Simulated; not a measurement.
# Sn3Te2: one candidate structure, part 2 of 3

Where does Sn3Te2 go from the start given, anti-A-type sesquioxide type (P-3m1, No. 164)?

DFT PBE, scalar-relativistic, plane waves, PAW. The steps go on from the part before.

### Step 3. Rough relaxation on the coarse mesh

input.yaml reads:

```yaml
crystal:
  lattice:
    - [4.6987265269, 0.0, 0.0]
    - [-2.3493632635, 4.0692165377, 0.0]
    - [0.0, 0.0, 7.310455231]
  atoms:
    - { symbol: Sn, position: [0.0, 0.0, 0.0] }
    - { symbol: Sn, position: [0.3333333333, 0.6666666667, 0.645] }
    - { symbol: Sn, position: [0.6666666667, 0.3333333333, 0.355] }
    - { symbol: Te, position: [0.3333333333, 0.6666666667, 0.245] }
    - { symbol: Te, position: [0.6666666667, 0.3333333333, 0.755] }
basis:
  ecutwfc: 420
kpoints:
  mp_grid: { grid: [6, 6, 4] }
hamiltonian:
  xc: pbe
scf:
  occupations: { method: gaussian, width: 0.1 }
  lower_state_search: "off"
output:
  forces: true
  stress: true
  eigenvalues: true
relax:
  adjacent_minimum: "off"
  f_tol: 0.04
  max_steps: 70
  cell: { stress_tol: 0.4 }
```

The run is started by

```sh
$ dft run input.yaml --threads 1 --pin off --max-ram 2560MiB --backend cpu --events-out ev --progress --plain --runs-dir out
```

The program printed:

```text
Warning: RAYON_NUM_THREADS=1 ignored (pool sized by the plan → 1); use --threads N
Engine: dft, x86_64-unknown-linux-gnu
Pseudopotentials: kind: paw
Pseudopotential: Sn, paw, valence charge 14, recommended cutoff 420 eV (normal), Sn.paw
Pseudopotential: Te, paw, valence charge 16, recommended cutoff 420 eV (normal), Te.paw
Functional definition: PBE
  parameter kappa = 0.804
  parameter beta = 0.06672455060314922
  exchange = pbe_x(kappa = kappa, mu = beta*pi^2/3)
  correlation = pbe_c(beta = beta)
Crystal: 5 atoms, lattice volume = 139.777 Å³
Basis set: ecut = 420 eV, 2743 PW (Γ), exchange–correlation on 64×64×100 points (8 copies of the dense FFT grid, shifted against one another)
Bands: 45, of which v1, the nominal top of the filled ones, is band 37 counted from 1 (36 counted from 0)
Symmetry: 12 space group operations
Space group: P-3m1 (ITA 164), of the structure as read, at distance tolerance 5.2e-5 Å
k-points: 24 of 144
Non-local potential: Sn, projectors of the file, l = 0: 2, l = 1: 2, l = 2: 2, l = 3: 2
Non-local potential: Te, projectors of the file, l = 0: 2, l = 1: 2, l = 2: 2, l = 3: 2
PAW form: soft (Blöchl's): semilocal exchange-correlation on the pseudo side does not see the compensation charge
PAW one-centre angular grid: Sn, 590 points (default); XC on 64 Gauss nodes
PAW one-centre angular grid: Te, 590 points (default); XC on 64 Gauss nodes
Initial density: superposition of atomic densities (neutral atoms: chi_scale 0, normalization atom), corrected by the library's trained network
Initial wavefunctions: pseudopotential atomic-orbital guess
Functional: x = pbe(κ = 0.804, μ = 0.2195149727645171), c = pbe(β = 0.06672455060314922)
SCF iter   1: F=—  HF=-32030.419661 eV  |F-HF|=—  |Δ(HF+E_count)|=         —  Δρ=2.22e-3  dr2=1.56e-2  ethr=1.77e-3  ⟨swp⟩=8.8  Hψ=4729  notcnv=0
preconditioner: auto → LDOS  [metal: Δε(μ)=0.085 eV  Ē_g=17.202 eV  σ=0.100 eV  W_gap=0.43  n_scr=34 (ndim 8)  ℏωp=23.1 eV  f_vac=0.020  D(μ)=2.75/eV (n_scr^D=22)  β→1.0]
SCF iter   2: F=—  HF=-32030.414868 eV  |F-HF|=—  |Δ(HF+E_count)|=   4.79e-3  Δρ=1.58e-3  dr2=2.99e-3  ethr=2.11e-5  ⟨swp⟩=2.0  Hψ=2165  notcnv=0
SCF iter   3: F=—  HF=-32030.413810 eV  |F-HF|=—  |Δ(HF+E_count)|=   1.06e-3  Δρ=5.72e-4  dr2=5.65e-4  ethr=4.04e-6  ⟨swp⟩=2.0  Hψ=1917  notcnv=0
SCF iter   4: F=—  HF=-32030.413649 eV  |F-HF|=—  |Δ(HF+E_count)|=   1.61e-4  Δρ=2.01e-4  dr2=8.35e-5  ethr=7.64e-7  ⟨swp⟩=2.0  Hψ=1801  notcnv=0
SCF iter   5: F=—  HF=-32030.413617 eV  |F-HF|=—  |Δ(HF+E_count)|=   3.18e-5  Δρ=7.05e-5  dr2=1.04e-5  ethr=1.13e-7  ⟨swp⟩=2.0  Hψ=1674  notcnv=0
SCF iter   6: F=—  HF=-32030.413614 eV  |F-HF|=—  |Δ(HF+E_count)|=   2.54e-6  Δρ=1.84e-5  dr2=4.07e-7  ethr=1.41e-8  ⟨swp⟩=2.0  Hψ=1677  notcnv=0
SCF iter   7: F=-32030.413614 eV  HF=-32030.413614 eV  |F-HF|=1.90e-8  |Δ(HF+E_count)|=   6.09e-8  Δρ=4.16e-6  dr2=3.27e-8  ethr=1.35e-10  ⟨swp⟩=11.0  Hψ=5333  notcnv=0
SCF 1 converged in 7 iterations: F = -32030.413614 eV  dr2 = 3.27e-8
relax step   1: F+E_penalty+E_count = -32030.41361414 eV  Δ(F+E_penalty+E_count) = +0.000e0 eV  max|allowed force component| = 1.816e0 eV/Å  Δτ_max = 0.0000 Å  P = +14.201 GPa  Ω = 139.777 Å³  (7 SCF iters, dr2 threshold 1.00e-7 eV, accepted)
Crystal: 5 atoms, lattice volume = 157.983 Å³
Basis set: ecut = 420 eV, 3055 PW (Γ), exchange–correlation on 64×64×100 points (8 copies of the dense FFT grid, shifted against one another)
Initial density: handed on by an earlier stage of this run
Initial wavefunctions: those handed on with the density
iter 1 solved again at ethr=1.19e-4 eV; its pass at ethr=3.10e-3 eV (dr2=8.81e-2 eV) is discarded
SCF iter   1: F=—  HF=-32031.841747 eV  |F-HF|=—  |Δ(HF+E_count)|=         —  Δρ=5.41e-3  dr2=8.53e-2  ethr=1.19e-4  ⟨swp⟩=1.0  Hψ=6090  notcnv=0
preconditioner: auto → LDOS  [metal: Δε(μ)=0.070 eV  Ē_g=16.696 eV  σ=0.100 eV  W_gap=0.38  n_scr=34 (ndim 8)  ℏωp=21.7 eV  f_vac=0.042  D(μ)=1.87/eV (n_scr^D=2)  β→1.0]
SCF iter   2: F=—  HF=-32031.831624 eV  |F-HF|=—  |Δ(HF+E_count)|=   1.01e-2  Δρ=2.84e-3  dr2=2.69e-2  ethr=1.15e-4  ⟨swp⟩=2.0  Hψ=2065  notcnv=0
SCF iter   3: F=—  HF=-32031.823659 eV  |F-HF|=—  |Δ(HF+E_count)|=   7.97e-3  Δρ=8.36e-4  dr2=2.04e-3  ethr=3.64e-5  ⟨swp⟩=2.0  Hψ=2023  notcnv=0
SCF iter   4: F=—  HF=-32031.823235 eV  |F-HF|=—  |Δ(HF+E_count)|=   4.23e-4  Δρ=2.08e-4  dr2=1.21e-4  ethr=2.75e-6  ⟨swp⟩=2.0  Hψ=1968  notcnv=0
SCF iter   5: F=—  HF=-32031.823208 eV  |F-HF|=—  |Δ(HF+E_count)|=   2.77e-5  Δρ=5.31e-5  dr2=7.07e-6  ethr=1.64e-7  ⟨swp⟩=2.0  Hψ=1731  notcnv=0
SCF iter   6: F=-32031.823208 eV  HF=-32031.823208 eV  |F-HF|=1.17e-7  |Δ(HF+E_count)|=   1.17e-7  Δρ=1.47e-5  dr2=4.20e-7  ethr=6.76e-10  ⟨swp⟩=5.1  Hψ=5474  notcnv=0
SCF 2 converged in 6 iterations: F = -32031.823208 eV  dr2 = 4.20e-7
relax step   2: F+E_penalty+E_count = -32031.82320798 eV  Δ(F+E_penalty+E_count) = -1.410e0 eV  max|allowed force component| = 6.259e-1 eV/Å  Δτ_max = 0.1621 Å  P = +4.239 GPa  Ω = 157.983 Å³  energy of the carried Pulay correction = -4.233e-3 eV  (6 SCF iters, dr2 threshold 5.00e-7 eV, accepted)
Crystal: 5 atoms, lattice volume = 166.673 Å³
Basis set: ecut = 420 eV, 3283 PW (Γ), exchange–correlation on 64×64×100 points (8 copies of the dense FFT grid, shifted against one another)
iter 1 solved again at ethr=3.68e-5 eV; its pass at ethr=3.10e-3 eV (dr2=2.72e-2 eV) is discarded
SCF iter   1: F=—  HF=-32032.078036 eV  |F-HF|=—  |Δ(HF+E_count)|=         —  Δρ=2.73e-3  dr2=2.63e-2  ethr=3.68e-5  ⟨swp⟩=2.0  Hψ=5526  notcnv=0
preconditioner: auto → LDOS  [metal: Δε(μ)=0.024 eV  Ē_g=7.405 eV  σ=0.100 eV  W_gap=0.14  n_scr=34 (ndim 8)  ℏωp=14.1 eV  f_vac=0.049  D(μ)=2.35/eV (n_scr^D=8)  β→1.0]
SCF iter   2: F=—  HF=-32032.072756 eV  |F-HF|=—  |Δ(HF+E_count)|=   5.28e-3  Δρ=1.23e-3  dr2=3.87e-3  ethr=3.55e-5  ⟨swp⟩=2.0  Hψ=1906  notcnv=0
SCF iter   3: F=—  HF=-32032.071803 eV  |F-HF|=—  |Δ(HF+E_count)|=   9.54e-4  Δρ=4.90e-4  dr2=7.00e-4  ethr=5.23e-6  ⟨swp⟩=2.0  Hψ=1970  notcnv=0
SCF iter   4: F=—  HF=-32032.071634 eV  |F-HF|=—  |Δ(HF+E_count)|=   1.69e-4  Δρ=9.40e-5  dr2=2.47e-5  ethr=9.46e-7  ⟨swp⟩=2.0  Hψ=1969  notcnv=0
SCF iter   5: F=—  HF=-32032.071653 eV  |F-HF|=—  |Δ(HF+E_count)|=   1.91e-5  Δρ=3.33e-5  dr2=3.89e-6  ethr=3.33e-8  ⟨swp⟩=2.8  Hψ=1942  notcnv=0
SCF iter   6: F=-32032.071653 eV  HF=-32032.071653 eV  |F-HF|=1.65e-8  |Δ(HF+E_count)|=   4.32e-7  Δρ=7.32e-6  dr2=1.94e-7  ethr=6.76e-10  ⟨swp⟩=4.9  Hψ=5399  notcnv=0
SCF 3 converged in 6 iterations: F = -32032.071653 eV  dr2 = 1.94e-7
relax step   3: F+E_penalty+E_count = -32032.07165295 eV  Δ(F+E_penalty+E_count) = -2.484e-1 eV  max|allowed force component| = 2.086e-1 eV/Å  Δτ_max = 0.1053 Å  P = +1.056 GPa  Ω = 166.673 Å³  energy of the carried Pulay correction = -6.077e-3 eV  (6 SCF iters, dr2 threshold 5.00e-7 eV, accepted)
[... from here on, the SCF cycles and remarks between the steps are left out ...]
relax step   4: F+E_penalty+E_count = -32032.12125613 eV  Δ(F+E_penalty+E_count) = -4.960e-2 eV  max|allowed force component| = 2.023e-1 eV/Å  Δτ_max = 0.1293 Å  P = -0.880 GPa  Ω = 172.969 Å³  energy of the carried Pulay correction = -7.350e-3 eV  (7 SCF iters, dr2 threshold 5.00e-7 eV, accepted)
relax step   5: F+E_penalty+E_count = -32032.15854232 eV  Δ(F+E_penalty+E_count) = -3.729e-2 eV  max|allowed force component| = 3.606e-1 eV/Å  Δτ_max = 0.1233 Å  P = -2.004 GPa  Ω = 176.400 Å³  energy of the carried Pulay correction = -8.023e-3 eV  (7 SCF iters, dr2 threshold 5.00e-7 eV, accepted)
relax step   6: F+E_penalty+E_count = -32032.28006206 eV  Δ(F+E_penalty+E_count) = -1.215e-1 eV  max|allowed force component| = 5.892e-1 eV/Å  Δτ_max = 0.0943 Å  P = -2.502 GPa  Ω = 176.674 Å³  energy of the carried Pulay correction = -8.076e-3 eV  (6 SCF iters, dr2 threshold 5.00e-7 eV, accepted)
relax step   7: F+E_penalty+E_count = -32032.57575784 eV  Δ(F+E_penalty+E_count) = -2.957e-1 eV  max|allowed force component| = 5.340e-1 eV/Å  Δτ_max = 0.1189 Å  P = -2.383 GPa  Ω = 172.349 Å³  energy of the carried Pulay correction = -7.227e-3 eV  (6 SCF iters, dr2 threshold 5.00e-7 eV, accepted)
relax step   8: F+E_penalty+E_count = -32032.70970322 eV  Δ(F+E_penalty+E_count) = -1.339e-1 eV  max|allowed force component| = 5.145e-1 eV/Å  Δτ_max = 0.1940 Å  P = -0.243 GPa  Ω = 161.179 Å³  energy of the carried Pulay correction = -4.923e-3 eV  (6 SCF iters, dr2 threshold 5.00e-7 eV, accepted)
relax step   9: F+E_penalty+E_count = -32032.77929445 eV  Δ(F+E_penalty+E_count) = -6.959e-2 eV  max|allowed force component| = 6.737e-2 eV/Å  Δτ_max = 0.0816 Å  P = -0.883 GPa  Ω = 163.596 Å³  energy of the carried Pulay correction = -5.436e-3 eV  (6 SCF iters, dr2 threshold 5.00e-7 eV, accepted)
relax step  10: F+E_penalty+E_count = -32032.80346615 eV  Δ(F+E_penalty+E_count) = -2.417e-2 eV  max|allowed force component| = 6.379e-2 eV/Å  Δτ_max = 0.0233 Å  P = -0.372 GPa  Ω = 159.201 Å³  energy of the carried Pulay correction = -4.498e-3 eV  (5 SCF iters, dr2 threshold 5.00e-7 eV, accepted)
relax step  11: F+E_penalty+E_count = -32032.50344026 eV  Δ(F+E_penalty+E_count) = +3.000e-1 eV  max|allowed force component| = 9.878e-1 eV/Å  Δτ_max = 0.1539 Å  P = +3.284 GPa  Ω = 151.703 Å³  energy of the carried Pulay correction = -2.832e-3 eV  (7 SCF iters, dr2 threshold 5.00e-7 eV, rejected (line search))
relax step  12: F+E_penalty+E_count = -32032.80706388 eV  Δ(F+E_penalty+E_count) = -3.598e-3 eV  max|allowed force component| = 8.320e-3 eV/Å  Δτ_max = 0.0089 Å  P = +0.006 GPa  Ω = 158.618 Å³  energy of the carried Pulay correction = -4.371e-3 eV  (8 SCF iters, accepted)
relax step  13: F+E_penalty+E_count = -32032.88547243 eV  Δ(F+E_penalty+E_count) = -7.841e-2 eV  max|allowed force component| = 1.272e-2 eV/Å  Δτ_max = 0.0000 Å  P = +0.772 GPa  Ω = 158.618 Å³  stress off target by 2.27e0 GPa  SCF on the basis re-selected at this cell (its energy is not comparable with the rows above)  (6 SCF iters)
relax step  14: F+E_penalty+E_count = -32032.92566536 eV  Δ(F+E_penalty+E_count) = -4.019e-2 eV  max|allowed force component| = 4.306e-2 eV/Å  Δτ_max = 0.0204 Å  P = +0.489 GPa  Ω = 159.100 Å³  energy of the carried Pulay correction = -8.840e-5 eV  (6 SCF iters, dr2 threshold 5.00e-7 eV, accepted)
relax step  15: F+E_penalty+E_count = -32032.97619959 eV  Δ(F+E_penalty+E_count) = -5.053e-2 eV  max|allowed force component| = 3.106e-2 eV/Å  Δτ_max = 0.0209 Å  P = +0.301 GPa  Ω = 158.778 Å³  energy of the carried Pulay correction = -3.995e-5 eV  (6 SCF iters, dr2 threshold 5.00e-7 eV, accepted)
relax step  16: F+E_penalty+E_count = -32033.00682191 eV  Δ(F+E_penalty+E_count) = -3.062e-2 eV  max|allowed force component| = 7.915e-2 eV/Å  Δτ_max = 0.0207 Å  P = +0.261 GPa  Ω = 157.612 Å³  energy of the carried Pulay correction = +1.520e-4 eV  (6 SCF iters, dr2 threshold 5.00e-7 eV, accepted)
relax step  17: F+E_penalty+E_count = -32033.00636605 eV  Δ(F+E_penalty+E_count) = +4.559e-4 eV  max|allowed force component| = 9.165e-2 eV/Å  Δτ_max = 0.0475 Å  P = -0.036 GPa  Ω = 159.307 Å³  energy of the carried Pulay correction = -1.456e-4 eV  (6 SCF iters, dr2 threshold 3.92e-7 eV, rejected (line search))
relax step  18: F+E_penalty+E_count = -32033.00977927 eV  Δ(F+E_penalty+E_count) = -2.957e-3 eV  max|allowed force component| = 5.143e-3 eV/Å  Δτ_max = 0.0201 Å  P = +0.002 GPa  Ω = 158.749 Å³  energy of the carried Pulay correction = -4.678e-5 eV  (8 SCF iters, accepted)
Basis set: ecut = 420 eV, 3087 PW (Γ), exchange–correlation on 60×60×144 points (8 copies of the dense FFT grid, shifted against one another)
iter 1 solved again at ethr=3.49e-7 eV; its pass at ethr=3.10e-3 eV (dr2=2.58e-4 eV) is discarded
SCF iter   1: F=—  HF=-32033.009910 eV  |F-HF|=—  |Δ(HF+E_count)|=         —  Δρ=1.94e-4  dr2=1.92e-6  ethr=3.49e-7  ⟨swp⟩=3.7  Hψ=7563  notcnv=0
preconditioner: auto → Kerker (q_TF=auto, 2.402 Å⁻¹)  [metal: Δε(μ)=0.016 eV  Ē_g=7.764 eV  σ=0.100 eV  W_gap=0.09  n_scr=36 (ndim 8)  ℏωp=14.4 eV  f_vac=0.004  D(μ)=2.59/eV (n_scr^D=10)]
SCF iter   2: F=—  HF=-32033.010301 eV  |F-HF|=—  |Δ(HF+E_count)|=   3.90e-4  Δρ=9.92e-5  dr2=5.24e-7  ethr=2.60e-9  ⟨swp⟩=2.0  Hψ=1297  notcnv=0
SCF iter   3: F=—  HF=-32033.010436 eV  |F-HF|=—  |Δ(HF+E_count)|=   1.36e-4  Δρ=1.67e-6  dr2=1.57e-9  ethr=4.32e-12  ⟨swp⟩=7.1  Hψ=6288  notcnv=0
SCF iter   4: F=-32033.010436 eV  HF=-32033.010436 eV  |F-HF|=3.75e-10  |Δ(HF+E_count)|=   7.33e-9  Δρ=4.07e-7  dr2=2.74e-10  ethr=2.12e-12  ⟨swp⟩=2.2  Hψ=3562  notcnv=0
SCF 19 converged in 4 iterations: F = -32033.010436 eV  dr2 = 2.74e-10
relax step  19: F+E_penalty+E_count = -32033.01043625 eV  Δ(F+E_penalty+E_count) = -6.570e-4 eV  max|allowed force component| = 5.234e-3 eV/Å  Δτ_max = 0.0000 Å  P = +0.002 GPa  Ω = 158.749 Å³  stress off target by 5.43e-2 GPa  SCF on the basis re-selected at this cell (its energy is not comparable with the rows above)  (4 SCF iters)
basis re-selected at this cell: Δ(F+E_penalty+E_count) = -6.570e-4 eV, ΔP = +0.000 GPa vs the last step (what re-selecting the basis moved, of the pressure what is left beyond the Pulay correction that the steps carried, after the strain that the cell walked since its last selection, with what the two solves' SCF thresholds leave and, on support functions, any second-order correction that the steps lacked; it is no measure of the basis error at this ecutwfc). The dense FFT grid was sized anew with the basis: this SCF ran on 30×30×72 points, the steps before it on 32×32×64, so part of this shift can come from that change (see relax.cell in the input reference). This SCF's stress stands 5.43e-2 GPa from its target on what of the cell is left free (relax.cell.stress_tol is 4.00e-1 GPa) and its largest allowed force component is 5.23e-3 eV/Å (relax.f_tol is 4.00e-2 eV/Å): within both
SCF converged after 4 iterations
Free energy (F): -32033.010436 eV
Harris-Foulkes:  -32033.010436 eV  (|F-HF|=3.75e-10)
Internal energy: -32032.997477 eV  (E = F + TS)
E sigma→0 (E₀):  -32033.003957 eV
Entropy (-TS):   -0.012959 eV (-2.592 meV/atom)
Fermi energy:    9.316520 eV
--- Per-component energies (eV) ---
  E_band       = -832.310530
  E_kinetic    = 916.160558
  E_local      = -5358.597906  (includes V_loc(G=0)·N_el)
  E_nonlocal   = -718.742992
  E_hartree    = 3320.345062
  E_xc         = -1396.315294
  E_vxc        = -495.728879  (∫ρ·V_xc dr)
  E_paw        = -21727.645319  (= ΣΔE_a)
  E_vpaw       = -1816.090924  (= ΣTr[D̂ρ^β])
  E_aug_tail   = -0.000336  (compensation charges beyond the density's cutoff)
  E_ewald      = -7068.201250
  E_smearing   = -0.012959  (= −TS)
  E_closure    = 0.000000  (closes the sum)
  Σ components = -32033.010436   (vs F -32033.010436, Δ=0.00e0)
--- Forces (eV/Å), atoms counted from 1 ---
  atom   1  Sn     0.00000000    -0.00000000     0.00000000
  atom   2  Sn    -0.00000000     0.00000000    -0.00523377
  atom   3  Sn     0.00000000    -0.00000000     0.00523377
  atom   4  Te    -0.00000000     0.00000000    -0.00358204
  atom   5  Te     0.00000000    -0.00000000     0.00358204
  max |Σ_I F_I| component: 1.73e-18 eV/Å
--- Stress (GPa, compression-positive) ---
       -0.024214       0.000000      -0.000000
       -0.000000      -0.024214      -0.000000
       -0.000000      -0.000000       0.054349
  P = ⅓ Tr σ = 0.0020 GPa (0.020 kbar)
--- Band table (eV; the first three rows and the last of 24) ---
  k-point 0: bands = ["-27.8644", "-27.8642", "-27.8562", "-27.8562", "-27.8559", "-27.8559", "-27.8300", "-27.8300", "-27.8300", "-27.8300", "-12.5314", "-12.5314", "-12.4807", "-12.4802", "-12.4802", "-12.4663", "-12.4663", "-12.4605", "-12.4550", "-12.4550", "-12.4179", "-12.4179", "-12.4088", "-12.3684", "-12.3684", "-3.2991", "-2.6684", "0.0114", "2.9336", "3.4568", "7.7288", "7.7288", "7.7751", "7.7751", "8.0206", "8.3787", "10.5588", "10.5588", "10.8542", "10.9063", "10.9063", "11.0976", "12.5190", "12.5190", "13.9198"]
  k-point 1: bands = ["-27.8644", "-27.8642", "-27.8562", "-27.8562", "-27.8559", "-27.8559", "-27.8300", "-27.8300", "-27.8300", "-27.8300", "-12.5314", "-12.5314", "-12.4808", "-12.4803", "-12.4803", "-12.4662", "-12.4662", "-12.4605", "-12.4550", "-12.4550", "-12.4180", "-12.4180", "-12.4088", "-12.3684", "-12.3684", "-3.2595", "-2.7449", "0.2303", "2.1225", "4.3209", "7.3431", "7.6609", "7.6609", "7.8601", "7.8601", "8.9542", "10.2644", "10.2669", "10.2669", "11.3439", "11.3439", "11.7167", "12.3539", "12.3539", "13.3958"]
  k-point 2: bands = ["-27.8644", "-27.8642", "-27.8562", "-27.8562", "-27.8559", "-27.8559", "-27.8300", "-27.8300", "-27.8300", "-27.8300", "-12.5313", "-12.5313", "-12.4808", "-12.4804", "-12.4804", "-12.4661", "-12.4661", "-12.4604", "-12.4550", "-12.4550", "-12.4180", "-12.4180", "-12.4088", "-12.3684", "-12.3684", "-3.2069", "-2.8320", "0.5598", "1.5412", "4.9486", "6.8053", "7.6287", "7.6287", "7.9100", "7.9100", "9.5587", "9.6541", "10.1100", "10.1100", "11.9037", "11.9037", "11.9340", "11.9340", "12.1875", "13.0835"]
  k-point 23: bands = ["-27.8634", "-27.8634", "-27.8566", "-27.8564", "-27.8564", "-27.8563", "-27.8291", "-27.8290", "-27.8290", "-27.8290", "-12.5287", "-12.4716", "-12.4716", "-12.4682", "-12.4682", "-12.4646", "-12.4535", "-12.4535", "-12.4530", "-12.4515", "-12.4515", "-12.4236", "-12.4171", "-12.4171", "-12.3737", "-1.8651", "-1.8651", "1.8689", "2.0475", "2.0475", "4.7483", "5.5636", "5.5636", "5.6949", "5.6949", "7.1614", "7.4728", "10.5295", "10.5295", "11.4278", "11.4278", "12.2184", "12.7153", "14.7831", "14.7831"]
--- Relaxed structure (17 steps of the walk, 15 accepted, 2 SCFs on fresh bases) ---
  F+E_penalty+E_count = -32033.01043625 eV   max|allowed force component| = 5.234e-3 eV/Å   (the final SCF, on the basis selected at the relaxed cell)
  cell:  # Å, volume = 158.7485 Å³
    - [4.288122659485361, 2.6345027990573748e-11, 2.4018714986314222e-17]
    - [-2.1440613297654956, 3.7136231576448377, 2.4018714985803068e-17]
    - [3.736921900161078e-17, 6.472538594995824e-17, 9.968840160851434]
  atoms:
    - { symbol: Sn, position: [-7.0122462011896e-34, -4.497265420990727e-34, -8.89850608389975e-19] }
    - { symbol: Sn, position: [0.3333333333333333, 0.6666666666666666, 0.6033056974491414] }
    - { symbol: Sn, position: [0.6666666666666664, 0.3333333333333333, 0.3966943025508586] }
    - { symbol: Te, position: [0.3333333333333333, 0.6666666666666666, 0.1968502830442221] }
    - { symbol: Te, position: [0.6666666666666664, 0.3333333333333333, 0.8031497169557774] }
```

Wall time 4.7 min (1 thread of AMD EPYC 7R43 (Zen 3), shared host); peak memory 0.54 GiB.

Step by step:

```
step  E - E(step 1) (eV/cell)  largest force component (eV/Å)  pressure (GPa)  volume (Å³)
   1                   0.0000                          1.8163           14.20       139.78
   2                  -1.4096                          0.6259            4.24       157.98
   3                  -1.6580                          0.2086            1.06       166.67
   4                  -1.7076                          0.2023           -0.88       172.97
   5                  -1.7449                          0.3606           -2.00       176.40
   6                  -1.8664                          0.5892           -2.50       176.67
   7                  -2.1621                          0.5340           -2.38       172.35
   8                  -2.2961                          0.5145           -0.24       161.18
   9                  -2.3657                          0.0674           -0.88       163.60
  10                  -2.3899                          0.0638           -0.37       159.20
  11                  -2.0898                          0.9878            3.28       151.70
  12                  -2.3934                          0.0083            0.01       158.62
  13                  -2.4719                          0.0127            0.77       158.62
  14                  -2.5121                          0.0431            0.49       159.10
  15                  -2.5626                          0.0311            0.30       158.78
  16                  -2.5932                          0.0791            0.26       157.61
  17                  -2.5928                          0.0916           -0.04       159.31
  18                  -2.5962                          0.0051            0.00       158.75
  19                  -2.5968                          0.0052            0.00       158.75
```

Step 1 is the start. Steps 13, 19 each repeat the geometry before them on a plane-wave basis chosen anew, so the energy can jump there without any move. Steps 11, 17 were tried and not accepted.

|  | before | after | change |
| --- | --- | --- | --- |
| a (Å) | 4.699 | 4.288 | -8.7 % |
| b (Å) | 4.699 | 4.288 | -8.7 % |
| c (Å) | 7.310 | 9.969 | +36.4 % |
| volume (Å³/atom) | 27.96 | 31.75 | +13.6 % |
| shortest distance (Å) | 2.829 | 3.159 | +11.7 % |
| space group (0.01 Å) | P-3m1 | P-3m1 | same |

Forces and stress were held to the start's 12 operations: a distortion of lower symmetry was not tested.

[end of part 2 of 3]
